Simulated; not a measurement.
# Zr2Br: a trial structure relaxed, part 2 of 2

The task: take a trial cell of Zr2Br to zero force and stress.

DFT PBE, scalar-relativistic, plane waves, PAW.

## 5. Relaxation on the finer mesh

The end of the coarse run is made exact in the group found at a tolerance of 0.06 Å and reduced to its primitive cell.

Contents of input.yaml:

```yaml
crystal:
  lattice:
    - [2.296415971, -2.3984143463, 0.0]
    - [2.296415971, 2.3984143463, 0.0]
    - [0.0, 0.0, 6.7518779688]
  atoms:
    - { symbol: Zr, position: [0.0, 0.5, 0.3513942623] }
    - { symbol: Zr, position: [0.5, 0.0, 0.6486057377] }
    - { symbol: Br, position: [0.0, 0.0, 0.0] }
basis:
  ecutwfc: 420
kpoints:
  mp_grid: { grid: [14, 14, 8] }
hamiltonian:
  xc: pbe
scf:
  occupations: { method: gaussian, width: 0.1 }
output:
  forces: true
  stress: true
  eigenvalues: true
relax:
  adjacent_minimum: "off"
  f_tol: 0.01
  max_steps: 80
  cell: { stress_tol: 0.05 }
```

The run is started by

```bash
> dft run input.yaml --threads 1 --pin off --max-ram 2560MiB --backend cpu --events-out ev --progress --plain --runs-dir out
```

Log:

```text
Warning: RAYON_NUM_THREADS=1 ignored (pool sized by the plan → 1); use --threads N
Engine: dft, aarch64-unknown-linux-gnu
Pseudopotentials: kind: paw
Pseudopotential: Zr, paw, valence charge 12, recommended cutoff 420 eV (normal), Zr.paw
Pseudopotential: Br, paw, valence charge 7, recommended cutoff 420 eV (normal), Br.paw
Functional definition: PBE
  parameter kappa = 0.804
  parameter beta = 0.06672455060314922
  exchange = pbe_x(kappa = kappa, mu = beta*pi^2/3)
  correlation = pbe_c(beta = beta)
Crystal: 3 atoms, lattice volume = 74.375 Å³
Basis set: ecut = 420 eV, 1465 PW (Γ), exchange–correlation on 48×48×96 points (8 copies of the dense FFT grid, shifted against one another)
Bands: 20, of which v1, the nominal top of the filled ones, is band 16 counted from 1 (15 counted from 0)
Symmetry: 4 space group operations
Space group: C222 (ITA 21), of the structure as read, at distance tolerance 4.2e-5 Å
k-points: 285 of 1568 (time reversal used)
Non-local potential: Zr, projectors of the file, l = 0: 3, l = 1: 2, l = 2: 2, l = 3: 2
Non-local potential: Br, projectors of the file, l = 0: 2, l = 1: 2, l = 2: 2
PAW form: soft (Blöchl's): semilocal exchange-correlation on the pseudo side does not see the compensation charge
PAW one-centre angular grid: Zr, 590 points (default); XC on 64 Gauss nodes
PAW one-centre angular grid: Br, 110 points (default); XC on 64 Gauss nodes
Initial density: superposition of atomic densities (neutral atoms: chi_scale 0, normalization atom), corrected by the library's trained network
Initial wavefunctions: pseudopotential atomic-orbital guess
Functional: x = pbe(κ = 0.804, μ = 0.2195149727645171), c = pbe(β = 0.06672455060314922)
SCF iter   1: F=—  HF=-11152.048824 eV  |F-HF|=—  |Δ(HF+E_count)|=         —  Δρ=5.88e-3  dr2=2.20e-2  ethr=1.77e-3  ⟨swp⟩=6.0  Hψ=25825  notcnv=0
preconditioner: auto → Kerker (q_TF=auto, 2.358 Å⁻¹)  [metal: Δε(μ)=0.033 eV  Ē_g=4.527 eV  σ=0.100 eV  W_gap=0.18  n_scr=16 (ndim 8)  ℏωp=15.5 eV  f_vac=0.000  D(μ)=1.32/eV (n_scr^D=2)]
SCF iter   2: F=—  HF=-11152.048918 eV  |F-HF|=—  |Δ(HF+E_count)|=   9.39e-5  Δρ=3.69e-3  dr2=9.93e-3  ethr=7.08e-5  ⟨swp⟩=1.3  Hψ=8295  notcnv=0
SCF iter   3: F=—  HF=-11152.049322 eV  |F-HF|=—  |Δ(HF+E_count)|=   4.04e-4  Δρ=5.36e-4  dr2=4.01e-4  ethr=3.20e-5  ⟨swp⟩=2.0  Hψ=6754  notcnv=0
SCF iter   4: F=—  HF=-11152.049377 eV  |F-HF|=—  |Δ(HF+E_count)|=   5.48e-5  Δρ=1.85e-4  dr2=9.57e-5  ethr=1.29e-6  ⟨swp⟩=2.1  Hψ=7357  notcnv=0
SCF iter   5: F=—  HF=-11152.049341 eV  |F-HF|=—  |Δ(HF+E_count)|=   3.55e-5  Δρ=6.99e-5  dr2=1.32e-5  ethr=3.09e-7  ⟨swp⟩=2.2  Hψ=7354  notcnv=0
SCF iter   6: F=—  HF=-11152.049341 eV  |F-HF|=—  |Δ(HF+E_count)|=   2.54e-7  Δρ=2.63e-5  dr2=8.96e-7  ethr=4.27e-8  ⟨swp⟩=2.0  Hψ=7473  notcnv=0
SCF iter   7: F=-11152.049341 eV  HF=-11152.049341 eV  |F-HF|=1.16e-8  |Δ(HF+E_count)|=   3.73e-7  Δρ=6.65e-6  dr2=4.76e-8  ethr=3.23e-10  ⟨swp⟩=4.5  Hψ=26421  notcnv=0
SCF 1 converged in 7 iterations: F = -11152.049341 eV  dr2 = 4.76e-8
relax step   1: F+E_penalty+E_count = -11152.04934131 eV  Δ(F+E_penalty+E_count) = +0.000e0 eV  max|allowed force component| = 3.353e-2 eV/Å  Δτ_max = 0.0000 Å  P = -0.002 GPa  Ω = 74.375 Å³  (7 SCF iters, dr2 threshold 1.00e-7 eV, accepted)
Crystal: 3 atoms, lattice volume = 74.343 Å³
Basis set: ecut = 420 eV, 1471 PW (Γ), exchange–correlation on 48×48×96 points (8 copies of the dense FFT grid, shifted against one another)
Initial density: handed on by an earlier stage of this run
Initial wavefunctions: those handed on with the density
iter 1 solved again at ethr=3.03e-6 eV; its pass at ethr=3.10e-3 eV (dr2=9.39e-4 eV) is discarded
SCF iter   1: F=—  HF=-11152.050358 eV  |F-HF|=—  |Δ(HF+E_count)|=         —  Δρ=7.48e-4  dr2=9.11e-4  ethr=3.03e-6  ⟨swp⟩=1.9  Hψ=35548  notcnv=0
preconditioner: auto → Kerker (q_TF=auto, 2.358 Å⁻¹)  [metal: Δε(μ)=0.028 eV  Ē_g=4.542 eV  σ=0.100 eV  W_gap=0.16  n_scr=16 (ndim 8)  ℏωp=15.5 eV  f_vac=0.000  D(μ)=1.36/eV (n_scr^D=2)]
SCF iter   2: F=—  HF=-11152.050237 eV  |F-HF|=—  |Δ(HF+E_count)|=   1.21e-4  Δρ=4.28e-4  dr2=3.66e-4  ethr=2.94e-6  ⟨swp⟩=1.0  Hψ=5700  notcnv=0
SCF iter   3: F=—  HF=-11152.050155 eV  |F-HF|=—  |Δ(HF+E_count)|=   8.21e-5  Δρ=6.14e-5  dr2=1.07e-5  ethr=1.18e-6  ⟨swp⟩=2.0  Hψ=6748  notcnv=0
SCF iter   4: F=—  HF=-11152.050121 eV  |F-HF|=—  |Δ(HF+E_count)|=   3.40e-5  Δρ=2.21e-5  dr2=1.13e-6  ethr=3.44e-8  ⟨swp⟩=2.0  Hψ=7294  notcnv=0
SCF iter   5: F=-11152.050120 eV  HF=-11152.050120 eV  |F-HF|=6.09e-8  |Δ(HF+E_count)|=   2.49e-7  Δρ=7.61e-6  dr2=1.43e-7  ethr=9.46e-10  ⟨swp⟩=6.2  Hψ=24899  notcnv=0
SCF 2 converged in 5 iterations: F = -11152.050120 eV  dr2 = 1.43e-7
relax step   2: F+E_penalty+E_count = -11152.05012040 eV  Δ(F+E_penalty+E_count) = -7.791e-4 eV  max|allowed force component| = 8.362e-2 eV/Å  Δτ_max = 0.0072 Å  P = -0.143 GPa  Ω = 74.343 Å³  energy of the carried Pulay correction = +3.483e-6 eV  (5 SCF iters, dr2 threshold 2.93e-7 eV, accepted)
Crystal: 3 atoms, lattice volume = 74.303 Å³
iter 1 solved again at ethr=9.10e-7 eV; its pass at ethr=3.10e-3 eV (dr2=2.82e-4 eV) is discarded
SCF iter   1: F=—  HF=-11152.051213 eV  |F-HF|=—  |Δ(HF+E_count)|=         —  Δρ=3.43e-4  dr2=2.44e-4  ethr=9.10e-7  ⟨swp⟩=2.9  Hψ=35771  notcnv=0
preconditioner: auto → Kerker (q_TF=auto, 2.358 Å⁻¹)  [metal: Δε(μ)=0.033 eV  Ē_g=4.535 eV  σ=0.100 eV  W_gap=0.18  n_scr=16 (ndim 8)  ℏωp=15.5 eV  f_vac=0.000  D(μ)=1.28/eV (n_scr^D=2)]
SCF iter   2: F=—  HF=-11152.051154 eV  |F-HF|=—  |Δ(HF+E_count)|=   5.92e-5  Δρ=2.03e-4  dr2=1.05e-4  ethr=7.86e-7  ⟨swp⟩=1.0  Hψ=5700  notcnv=0
SCF iter   3: F=—  HF=-11152.051132 eV  |F-HF|=—  |Δ(HF+E_count)|=   2.25e-5  Δρ=3.57e-5  dr2=4.91e-6  ethr=3.40e-7  ⟨swp⟩=2.0  Hψ=6846  notcnv=0
SCF iter   4: F=—  HF=-11152.051130 eV  |F-HF|=—  |Δ(HF+E_count)|=   1.47e-6  Δρ=1.71e-5  dr2=4.94e-7  ethr=1.58e-8  ⟨swp⟩=2.0  Hψ=7183  notcnv=0
SCF iter   5: F=-11152.051130 eV  HF=-11152.051130 eV  |F-HF|=1.02e-8  |Δ(HF+E_count)|=   8.07e-8  Δρ=4.82e-6  dr2=4.69e-8  ethr=9.68e-10  ⟨swp⟩=5.6  Hψ=21321  notcnv=0
SCF 3 converged in 5 iterations: F = -11152.051130 eV  dr2 = 4.69e-8
relax step   3: F+E_penalty+E_count = -11152.05113000 eV  Δ(F+E_penalty+E_count) = -1.010e-3 eV  max|allowed force component| = 4.288e-2 eV/Å  Δτ_max = 0.0028 Å  P = -0.026 GPa  Ω = 74.303 Å³  energy of the carried Pulay correction = +7.754e-6 eV  (5 SCF iters, dr2 threshold 3.00e-7 eV, accepted)
Crystal: 3 atoms, lattice volume = 74.337 Å³
Basis set: ecut = 420 eV, 1455 PW (Γ), exchange–correlation on 48×48×96 points (8 copies of the dense FFT grid, shifted against one another)
iter 1 solved again at ethr=1.21e-6 eV; its pass at ethr=3.10e-3 eV (dr2=3.74e-4 eV) is discarded
SCF iter   1: F=—  HF=-11152.052298 eV  |F-HF|=—  |Δ(HF+E_count)|=         —  Δρ=7.06e-4  dr2=4.30e-4  ethr=1.21e-6  ⟨swp⟩=2.8  Hψ=40641  notcnv=0
preconditioner: auto → Kerker (q_TF=auto, 2.358 Å⁻¹)  [metal: Δε(μ)=0.002 eV  Ē_g=4.534 eV  σ=0.100 eV  W_gap=0.01  n_scr=16 (ndim 8)  ℏωp=15.5 eV  f_vac=0.000  D(μ)=1.17/eV (n_scr^D=2)]
SCF iter   2: F=—  HF=-11152.052281 eV  |F-HF|=—  |Δ(HF+E_count)|=   1.73e-5  Δρ=4.16e-4  dr2=1.80e-4  ethr=1.21e-6  ⟨swp⟩=1.0  Hψ=5700  notcnv=0
SCF iter   3: F=—  HF=-11152.052269 eV  |F-HF|=—  |Δ(HF+E_count)|=   1.20e-5  Δρ=5.02e-5  dr2=4.27e-6  ethr=5.82e-7  ⟨swp⟩=2.4  Hψ=7832  notcnv=0
SCF iter   4: F=—  HF=-11152.052234 eV  |F-HF|=—  |Δ(HF+E_count)|=   3.56e-5  Δρ=1.34e-5  dr2=5.89e-7  ethr=1.38e-8  ⟨swp⟩=2.1  Hψ=7346  notcnv=0
SCF iter   5: F=-11152.052233 eV  HF=-11152.052233 eV  |F-HF|=1.92e-8  |Δ(HF+E_count)|=   1.22e-7  Δρ=5.54e-6  dr2=6.14e-8  ethr=3.71e-10  ⟨swp⟩=6.3  Hψ=24710  notcnv=0
SCF 4 converged in 5 iterations: F = -11152.052233 eV  dr2 = 6.14e-8
relax step   4: F+E_penalty+E_count = -11152.05223337 eV  Δ(F+E_penalty+E_count) = -1.103e-3 eV  max|allowed force component| = 2.095e-2 eV/Å  Δτ_max = 0.0046 Å  P = +0.077 GPa  Ω = 74.337 Å³  energy of the carried Pulay correction = +4.079e-6 eV  (5 SCF iters, dr2 threshold 1.15e-7 eV, accepted)
Crystal: 3 atoms, lattice volume = 74.358 Å³
iter 1 solved again at ethr=1.30e-7 eV; its pass at ethr=3.10e-3 eV (dr2=4.02e-5 eV) is discarded
SCF iter   1: F=—  HF=-11152.052312 eV  |F-HF|=—  |Δ(HF+E_count)|=         —  Δρ=1.17e-4  dr2=3.94e-5  ethr=1.30e-7  ⟨swp⟩=2.6  Hψ=32101  notcnv=0
preconditioner: auto → Kerker (q_TF=auto, 2.358 Å⁻¹)  [metal: Δε(μ)=0.049 eV  Ē_g=4.538 eV  σ=0.100 eV  W_gap=0.25  n_scr=16 (ndim 8)  ℏωp=15.5 eV  f_vac=0.000  D(μ)=1.19/eV (n_scr^D=2)]
SCF iter   2: F=—  HF=-11152.052273 eV  |F-HF|=—  |Δ(HF+E_count)|=   3.86e-5  Δρ=6.83e-5  dr2=1.72e-5  ethr=1.27e-7  ⟨swp⟩=1.0  Hψ=5700  notcnv=0
SCF iter   3: F=—  HF=-11152.052269 eV  |F-HF|=—  |Δ(HF+E_count)|=   3.95e-6  Δρ=1.48e-5  dr2=9.34e-7  ethr=5.54e-8  ⟨swp⟩=2.0  Hψ=6726  notcnv=0
SCF iter   4: F=—  HF=-11152.052269 eV  |F-HF|=—  |Δ(HF+E_count)|=   2.85e-7  Δρ=7.15e-6  dr2=8.63e-8  ethr=3.01e-9  ⟨swp⟩=2.0  Hψ=6969  notcnv=0
SCF iter   5: F=-11152.052269 eV  HF=-11152.052269 eV  |F-HF|=1.86e-10  |Δ(HF+E_count)|=   1.30e-8  Δρ=1.95e-6  dr2=6.32e-9  ethr=1.26e-10  ⟨swp⟩=5.1  Hψ=19401  notcnv=0
SCF 5 converged in 5 iterations: F = -11152.052269 eV  dr2 = 6.32e-9
relax step   5: F+E_penalty+E_count = -11152.05226907 eV  Δ(F+E_penalty+E_count) = -3.570e-5 eV  max|allowed force component| = 3.703e-3 eV/Å  Δτ_max = 0.0010 Å  P = +0.028 GPa  Ω = 74.358 Å³  energy of the carried Pulay correction = +1.826e-6 eV  (5 SCF iters, dr2 threshold 3.91e-8 eV, accepted)
Initial wavefunctions: pseudopotential atomic-orbital guess (no wavefunctions were taken with the density)
iter 1 solved again at ethr=1.26e-7 eV; its pass at ethr=3.10e-3 eV (dr2=3.92e-5 eV) is discarded
SCF iter   1: F=—  HF=-11152.052317 eV  |F-HF|=—  |Δ(HF+E_count)|=         —  Δρ=2.93e-5  dr2=6.69e-8  ethr=1.26e-7  ⟨swp⟩=3.8  Hψ=44875  notcnv=0
preconditioner: auto → Kerker (q_TF=auto, 2.358 Å⁻¹)  [metal: Δε(μ)=0.049 eV  Ē_g=4.536 eV  σ=0.100 eV  W_gap=0.26  n_scr=16 (ndim 8)  ℏωp=15.5 eV  f_vac=0.000  D(μ)=1.18/eV (n_scr^D=2)]
SCF iter   2: F=—  HF=-11152.052284 eV  |F-HF|=—  |Δ(HF+E_count)|=   3.30e-5  Δρ=1.52e-5  dr2=1.94e-8  ethr=2.16e-10  ⟨swp⟩=2.8  Hψ=10631  notcnv=0
SCF iter   3: F=—  HF=-11152.052284 eV  |F-HF|=—  |Δ(HF+E_count)|=   4.03e-7  Δρ=9.25e-7  dr2=1.24e-9  ethr=6.25e-11  ⟨swp⟩=2.2  Hψ=9366  notcnv=0
SCF iter   4: F=—  HF=-11152.052284 eV  |F-HF|=—  |Δ(HF+E_count)|=  2.07e-10  Δρ=4.35e-7  dr2=5.14e-10  ethr=4.00e-12  ⟨swp⟩=1.7  Hψ=5955  notcnv=0
SCF iter   5: F=-11152.052284 eV  HF=-11152.052284 eV  |F-HF|=1.27e-11  |Δ(HF+E_count)|=  6.73e-11  Δρ=1.35e-7  dr2=2.79e-11  ethr=1.00e-12  ⟨swp⟩=5.4  Hψ=30282  notcnv=0
SCF 6 converged in 5 iterations: F = -11152.052284 eV  dr2 = 2.79e-11
relax step   6: F+E_penalty+E_count = -11152.05228408 eV  Δ(F+E_penalty+E_count) = -1.501e-5 eV  max|allowed force component| = 3.689e-3 eV/Å  Δτ_max = 0.0000 Å  P = +0.028 GPa  Ω = 74.358 Å³  stress off target by 4.34e-2 GPa  SCF on the basis re-selected at this cell (its energy is not comparable with the rows above)  (5 SCF iters)
basis re-selected at this cell: Δ(F+E_penalty+E_count) = -1.501e-5 eV, ΔP = -0.000 GPa vs the last step (what re-selecting the basis moved, of the pressure what is left beyond the Pulay correction that the steps carried, after the strain that the cell walked since its last selection, with what the two solves' SCF thresholds leave and, on support functions, any second-order correction that the steps lacked; it is no measure of the basis error at this ecutwfc). This SCF's stress stands 4.34e-2 GPa from its target on what of the cell is left free (relax.cell.stress_tol is 5.00e-2 GPa) and its largest allowed force component is 3.69e-3 eV/Å (relax.f_tol is 1.00e-2 eV/Å): within both
SCF converged after 5 iterations
Free energy (F): -11152.052284 eV
Harris-Foulkes:  -11152.052284 eV  (|F-HF|=1.27e-11)
Internal energy: -11152.046361 eV  (E = F + TS)
E sigma→0 (E₀):  -11152.049323 eV
Entropy (-TS):   -0.005923 eV (-1.974 meV/atom)
Fermi energy:    11.417323 eV
--- Per-component energies (eV) ---
  E_band       = -244.540236
  E_kinetic    = 797.816409
  E_local      = -1755.533194  (includes V_loc(G=0)·N_el)
  E_nonlocal   = 231.823392
  E_hartree    = 569.298465
  E_xc         = -587.105688
  E_vxc        = -484.552953  (∫ρ·V_xc dr)
  E_paw        = -8154.958463  (= ΣΔE_a)
  E_vpaw       = -172.690961  (= ΣTr[D̂ρ^β])
  E_aug_tail   = 0.000051  (compensation charges beyond the density's cutoff)
  E_ewald      = -2253.387332
  E_smearing   = -0.005923  (= −TS)
  E_closure    = -0.000000  (closes the sum)
  Σ components = -11152.052284   (vs F -11152.052284, Δ=0.00e0)
--- Forces (eV/Å), atoms counted from 1 ---
  atom   1  Zr     0.00000000     0.00000000    -0.00368871
  atom   2  Zr     0.00000000     0.00000000     0.00368871
  atom   3  Br     0.00000000    -0.00000000    -0.00000000
  max |Σ_I F_I| component: 5.90e-17 eV/Å
--- Stress (GPa, compression-positive) ---
        0.027944       0.000000       0.000000
        0.000000       0.014018       0.000000
        0.000000       0.000000       0.043416
  P = ⅓ Tr σ = 0.0285 GPa (0.285 kbar)
--- Band table (eV; the first three rows and the last of 285) ---
  k-point 0: bands = ["-37.8063", "-37.6704", "-16.1079", "-15.6991", "-15.6975", "-15.6190", "-15.4176", "-15.4173", "-5.9528", "4.9071", "7.3568", "8.0385", "8.0403", "9.0360", "9.3526", "11.6561", "12.9312", "12.9379", "13.6349", "14.0866"]
  k-point 1: bands = ["-37.8063", "-37.6704", "-16.1057", "-15.6990", "-15.6974", "-15.6216", "-15.4177", "-15.4173", "-5.9498", "4.8161", "7.5135", "8.0438", "8.0457", "9.0072", "9.4121", "11.6015", "12.8262", "12.8329", "13.6262", "14.0880"]
  k-point 2: bands = ["-37.8062", "-37.6705", "-16.1004", "-15.6988", "-15.6973", "-15.6278", "-15.4179", "-15.4175", "-5.9426", "4.6270", "7.8777", "8.0566", "8.0586", "8.9386", "9.5582", "11.4714", "12.6242", "12.6311", "13.5963", "14.0913"]
  k-point 284: bands = ["-37.6780", "-37.6775", "-16.1188", "-16.0701", "-15.7775", "-15.7759", "-15.6955", "-15.6549", "-4.8838", "5.3537", "5.3589", "5.8619", "9.1582", "9.1584", "10.0900", "11.0813", "11.5670", "13.5927", "15.0707", "15.0957"]
--- Relaxed structure (5 steps of the walk, 5 accepted, 1 SCFs on fresh bases) ---
  F+E_penalty+E_count = -11152.05228408 eV   max|allowed force component| = 3.689e-3 eV/Å   (the final SCF, on the basis selected at the relaxed cell)
  cell:  # Å, volume = 74.3583 Å³
    - [2.345234640746669, -2.3477105933969766, -2.7229058136884697e-18]
    - [2.345234640746669, 2.3477105933969766, -2.7229058136884743e-18]
    - [-8.005835182619282e-18, -6.184224994599937e-33, 6.752562562493161]
  atoms:
    - { symbol: Zr, position: [5.61107124224756e-17, 0.5, 0.35127170190661733] }
    - { symbol: Zr, position: [0.5, 5.66184203596004e-17, 0.6487282980933826] }
    - { symbol: Br, position: [-8.053188590251878e-33, -4.6805829439818626e-33, -1.559331652314813e-33] }
```

Wall time 5 min (1 thread of Arm Neoverse V1, shared host); peak memory 0.69 GiB.

Step by step:

```csv
step,energy from step 1 (eV/cell),largest force component (eV/Å),pressure (GPa),volume (Å³)
1,0.0000,0.0335,0.00,74.38
2,-0.0008,0.0836,-0.14,74.34
3,-0.0018,0.0429,-0.03,74.30
4,-0.0029,0.0209,0.08,74.34
5,-0.0029,0.0037,0.03,74.36
6,-0.0029,0.0037,0.03,74.36
```

Step 1 is the start. Step 6 repeats the geometry before it on a plane-wave basis chosen anew for that cell, so its energy need not be comparable with the rows above.

Lengths and angles in the start's conventional setting:

|  | before | after | change |
| --- | --- | --- | --- |
| a (Å) | 4.593 | 4.690 | +2.1 % |
| b (Å) | 4.797 | 4.695 | -2.1 % |
| c (Å) | 6.752 | 6.753 | 0.0 % |
| volume (Å³/atom) | 24.79 | 24.79 | 0.0 % |
| shortest distance (Å) | 2.896 | 2.895 | 0.0 % |
| space group (0.01 Å) | C222 | P-4m2 | changed |

Forces and stress were held to the start's 4 operations: a distortion of lower symmetry was not tested.

## 6. Summary of results

What follows sums up all 2 parts. Changes of volume or cell count from the first structure of part 1.

| quantity | value |
| --- | --- |
| symmetry at the end (tolerance 0.05 Å) | space group P-4m2 (No. 115) |
| conventional cell | a = 3.318 Å, b = 3.318 Å, c = 6.753 Å, α = 90.00°, β = 90.00°, γ = 90.00° |
| volume | 24.79 Å³/atom |
| energy over the elements | -0.40 eV/atom |
| gap on the mesh | none (metal) |

The symmetry goes from space group C222 (No. 21) to space group P-4m2 (No. 115) (read at 0.05 Å; 0.001 Å gives C222 (No. 21)), and the volume per atom grows by 22.1 % from the first guess. A negative formation energy is needed for stability but isn't enough; other structures and compounds were not set against it here. No finished test with a distortion of lower symmetry is shown, so the end may be a saddle point. A spin-polarised run here lost its starting moments, which speaks against magnetism, though one start doesn't rule it out. Other magnetic orders were not searched.
